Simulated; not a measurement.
# Ba27Ti27O80: the cost of one run

All numbers are computed with an electronic-structure code (PAW, plane waves).

## 1. Starting point

134 atoms (27 Ba, 27 Ti, 80 O); a = 11.911 Å, b = 11.911 Å, c = 11.911 Å, α = 90.00°, β = 90.00°, γ = 90.00°. All atoms were shaken off their sites by about 0.02 Å along each axis. Defect site 1: (0.500, 0.500, 0.333).

Steps to follow: (2) PBEsol relaxation at the single k point (¼, ¼, ¼), on 1 × NVIDIA H100 80GB HBM3 with 11 threads of AMD EPYC 7R13; (3) HSE06 single point at the single k point (¼, ¼, ¼), on 1 × NVIDIA H100 80GB HBM3 with 11 threads of AMD EPYC 7R13; (4) PBEsol band at the single k point (¼, ¼, ¼), on 1 × NVIDIA H100 80GB HBM3 with 11 threads of AMD EPYC 7R13; (5) HSE06 single point at the single k point (¼, ¼, ¼), on 1 × NVIDIA H100 80GB HBM3 with 11 threads of AMD EPYC 7R13.

## 2. PBEsol relaxation in the fixed cell

Input file in.yaml:

```yaml
crystal:
  lattice:
    - [11.910630, 0.000000, 0.000000]
    - [0.000000, 11.910630, 0.000000]
    - [0.000000, 0.000000, 11.910630]
  atoms:
    - { symbol: Ba, position: [0.999144, 0.996935, 0.999439] }
    - { symbol: Ba, position: [0.001148, 0.999619, 0.328905] }
    - { symbol: Ba, position: [0.995521, 0.998958, 0.666500] }
    - { symbol: Ba, position: [0.002295, 0.334710, 0.001325] }
    - { symbol: Ba, position: [0.000990, 0.330245, 0.332931] }
    - { symbol: Ba, position: [0.002533, 0.331792, 0.666699] }
    - { symbol: Ba, position: [0.998110, 0.668121, 0.999905] }
    - { symbol: Ba, position: [0.996197, 0.667551, 0.330951] }
    - { symbol: Ba, position: [0.003763, 0.663869, 0.665385] }
    - { symbol: Ba, position: [0.335140, 0.000504, 0.998521] }
    - { symbol: Ba, position: [0.331841, 0.999967, 0.334147] }
    - { symbol: Ba, position: [0.337304, 0.001823, 0.664791] }
    - { symbol: Ba, position: [0.335900, 0.333159, 0.000895] }
    - { symbol: Ba, position: [0.335659, 0.333390, 0.334398] }
    - { symbol: Ba, position: [0.331863, 0.334350, 0.669708] }
    - { symbol: Ba, position: [0.335104, 0.667154, 0.998256] }
    - { symbol: Ba, position: [0.334995, 0.669512, 0.333461] }
    - { symbol: Ba, position: [0.332541, 0.668181, 0.666393] }
    - { symbol: Ba, position: [0.667206, 0.999911, 0.001446] }
    - { symbol: Ba, position: [0.662951, 0.999707, 0.330613] }
    - { symbol: Ba, position: [0.665022, 0.997589, 0.665276] }
    - { symbol: Ba, position: [0.667354, 0.333870, 0.997302] }
    - { symbol: Ba, position: [0.669848, 0.331163, 0.334885] }
    - { symbol: Ba, position: [0.666086, 0.332604, 0.666614] }
    - { symbol: Ba, position: [0.666090, 0.667582, 0.000661] }
    - { symbol: Ba, position: [0.668910, 0.666034, 0.334909] }
    - { symbol: Ba, position: [0.667986, 0.668095, 0.666823] }
    - { symbol: Ti, position: [0.165998, 0.166801, 0.168510] }
    - { symbol: Ti, position: [0.165187, 0.166942, 0.499643] }
    - { symbol: Ti, position: [0.166229, 0.169353, 0.831754] }
    - { symbol: Ti, position: [0.163172, 0.500163, 0.166233] }
    - { symbol: Ti, position: [0.169329, 0.498221, 0.500855] }
    - { symbol: Ti, position: [0.164679, 0.498221, 0.834532] }
    - { symbol: Ti, position: [0.164866, 0.834373, 0.167713] }
    - { symbol: Ti, position: [0.164947, 0.831718, 0.496313] }
    - { symbol: Ti, position: [0.167906, 0.832773, 0.835748] }
    - { symbol: Ti, position: [0.500354, 0.165933, 0.167359] }
    - { symbol: Ti, position: [0.498171, 0.168001, 0.504665] }
    - { symbol: Ti, position: [0.502332, 0.164327, 0.832405] }
    - { symbol: Ti, position: [0.500617, 0.499016, 0.166408] }
    - { symbol: Ti, position: [0.499156, 0.501992, 0.499051] }
    - { symbol: Ti, position: [0.501500, 0.498566, 0.832025] }
    - { symbol: Ti, position: [0.502215, 0.833518, 0.170382] }
    - { symbol: Ti, position: [0.500256, 0.834430, 0.501181] }
    - { symbol: Ti, position: [0.500470, 0.834913, 0.831977] }
    - { symbol: Ti, position: [0.832709, 0.168543, 0.165992] }
    - { symbol: Ti, position: [0.831307, 0.167353, 0.500998] }
    - { symbol: Ti, position: [0.832584, 0.166579, 0.833166] }
    - { symbol: Ti, position: [0.834217, 0.498914, 0.165273] }
    - { symbol: Ti, position: [0.832759, 0.499650, 0.500942] }
    - { symbol: Ti, position: [0.834470, 0.498298, 0.832937] }
    - { symbol: Ti, position: [0.832981, 0.830900, 0.164177] }
    - { symbol: Ti, position: [0.834811, 0.835526, 0.499925] }
    - { symbol: Ti, position: [0.835876, 0.832764, 0.835388] }
    - { symbol: O, position: [0.166477, 0.168068, 0.000593] }
    - { symbol: O, position: [0.166992, 0.168660, 0.336573] }
    - { symbol: O, position: [0.166709, 0.166342, 0.665526] }
    - { symbol: O, position: [0.166707, 0.499446, 0.998418] }
    - { symbol: O, position: [0.164256, 0.500237, 0.332545] }
    - { symbol: O, position: [0.166836, 0.498527, 0.665449] }
    - { symbol: O, position: [0.168075, 0.831744, 0.000322] }
    - { symbol: O, position: [0.166853, 0.834529, 0.333545] }
    - { symbol: O, position: [0.166278, 0.834259, 0.669580] }
    - { symbol: O, position: [0.501931, 0.168711, 0.001543] }
    - { symbol: O, position: [0.497446, 0.167641, 0.332222] }
    - { symbol: O, position: [0.501626, 0.163880, 0.666917] }
    - { symbol: O, position: [0.500351, 0.496050, 0.002359] }
    - { symbol: O, position: [0.499637, 0.497009, 0.668511] }
    - { symbol: O, position: [0.501724, 0.836250, 0.002968] }
    - { symbol: O, position: [0.500825, 0.833763, 0.331553] }
    - { symbol: O, position: [0.502538, 0.836000, 0.663993] }
    - { symbol: O, position: [0.834350, 0.165071, 0.001337] }
    - { symbol: O, position: [0.834629, 0.165468, 0.333142] }
    - { symbol: O, position: [0.834154, 0.166902, 0.666436] }
    - { symbol: O, position: [0.832703, 0.500977, 0.000488] }
    - { symbol: O, position: [0.834461, 0.501937, 0.332823] }
    - { symbol: O, position: [0.832680, 0.502602, 0.664716] }
    - { symbol: O, position: [0.834005, 0.834395, 0.999035] }
    - { symbol: O, position: [0.834632, 0.833297, 0.331858] }
    - { symbol: O, position: [0.833234, 0.831742, 0.665831] }
    - { symbol: O, position: [0.000467, 0.165741, 0.171031] }
    - { symbol: O, position: [0.002679, 0.165972, 0.504469] }
    - { symbol: O, position: [0.999505, 0.167459, 0.832529] }
    - { symbol: O, position: [0.002321, 0.503714, 0.165647] }
    - { symbol: O, position: [0.997716, 0.499661, 0.501695] }
    - { symbol: O, position: [0.997968, 0.501001, 0.833673] }
    - { symbol: O, position: [0.000395, 0.834305, 0.165748] }
    - { symbol: O, position: [0.998421, 0.834277, 0.501014] }
    - { symbol: O, position: [0.998294, 0.836292, 0.830943] }
    - { symbol: O, position: [0.334225, 0.164533, 0.164168] }
    - { symbol: O, position: [0.334475, 0.167577, 0.500410] }
    - { symbol: O, position: [0.334539, 0.166639, 0.831555] }
    - { symbol: O, position: [0.332196, 0.500694, 0.167884] }
    - { symbol: O, position: [0.332175, 0.501791, 0.501436] }
    - { symbol: O, position: [0.334096, 0.500536, 0.832444] }
    - { symbol: O, position: [0.334362, 0.831784, 0.163449] }
    - { symbol: O, position: [0.333609, 0.835804, 0.500016] }
    - { symbol: O, position: [0.332562, 0.836551, 0.834763] }
    - { symbol: O, position: [0.668388, 0.165539, 0.169452] }
    - { symbol: O, position: [0.666737, 0.163701, 0.502696] }
    - { symbol: O, position: [0.669710, 0.165254, 0.831800] }
    - { symbol: O, position: [0.665498, 0.497433, 0.168828] }
    - { symbol: O, position: [0.666184, 0.500946, 0.498400] }
    - { symbol: O, position: [0.663132, 0.499493, 0.832126] }
    - { symbol: O, position: [0.664576, 0.833918, 0.162564] }
    - { symbol: O, position: [0.667787, 0.834642, 0.498800] }
    - { symbol: O, position: [0.664667, 0.834607, 0.836092] }
    - { symbol: O, position: [0.164364, 0.998195, 0.167926] }
    - { symbol: O, position: [0.168055, 0.999177, 0.500838] }
    - { symbol: O, position: [0.166748, 0.002008, 0.833083] }
    - { symbol: O, position: [0.167425, 0.333840, 0.168364] }
    - { symbol: O, position: [0.166220, 0.334669, 0.503083] }
    - { symbol: O, position: [0.168530, 0.332372, 0.833925] }
    - { symbol: O, position: [0.166652, 0.668023, 0.165959] }
    - { symbol: O, position: [0.166066, 0.671029, 0.499299] }
    - { symbol: O, position: [0.164711, 0.666609, 0.832954] }
    - { symbol: O, position: [0.499487, 0.999836, 0.168569] }
    - { symbol: O, position: [0.499786, 0.000396, 0.498806] }
    - { symbol: O, position: [0.500488, 0.002882, 0.832071] }
    - { symbol: O, position: [0.499833, 0.334761, 0.168353] }
    - { symbol: O, position: [0.498038, 0.333365, 0.496076] }
    - { symbol: O, position: [0.502774, 0.333313, 0.833718] }
    - { symbol: O, position: [0.499140, 0.668582, 0.168942] }
    - { symbol: O, position: [0.499304, 0.664424, 0.501502] }
    - { symbol: O, position: [0.500763, 0.663792, 0.830093] }
    - { symbol: O, position: [0.836329, 0.999682, 0.168084] }
    - { symbol: O, position: [0.835071, 0.000460, 0.504536] }
    - { symbol: O, position: [0.834027, 0.999217, 0.835104] }
    - { symbol: O, position: [0.835065, 0.328893, 0.166465] }
    - { symbol: O, position: [0.828369, 0.331494, 0.503403] }
    - { symbol: O, position: [0.831332, 0.336726, 0.834897] }
    - { symbol: O, position: [0.834979, 0.664366, 0.166511] }
    - { symbol: O, position: [0.833872, 0.663264, 0.500003] }
    - { symbol: O, position: [0.834329, 0.668454, 0.834287] }
  symmetry: { detect: false }
kpoints:
  mp_grid: { grid: [1, 1, 1], shift: [0.25, 0.25, 0.25] }
hamiltonian:
  xc: pbesol
total_charge: 2
scf:
  occupations: { method: fermi_dirac, width: 0.01 }
relax:
  f_tol: 0.03
  max_steps: 80
  escape_saddle: false
  adjacent_minimum: "off"
output:
  forces: true
  eigenvalues: true
  populations: true
  charged_corrections: { epsilon: 300 }
  write_density: true
  write_potential: true
  elf: true
  volumetric_format: npy
```

Command:

```console
> dft run in.yaml --threads 11 --pin off --max-ram 112100MiB --runs-dir r --events-out ev --progress --plain --backend cuda --devices 0, --max-vram 75GiB
```

What time and memory should one allow on 1 × NVIDIA H100 80GB HBM3 with 11 threads of AMD EPYC 7R13, shared host?

About 13 s, with a peak of 1.8 GiB on the host.
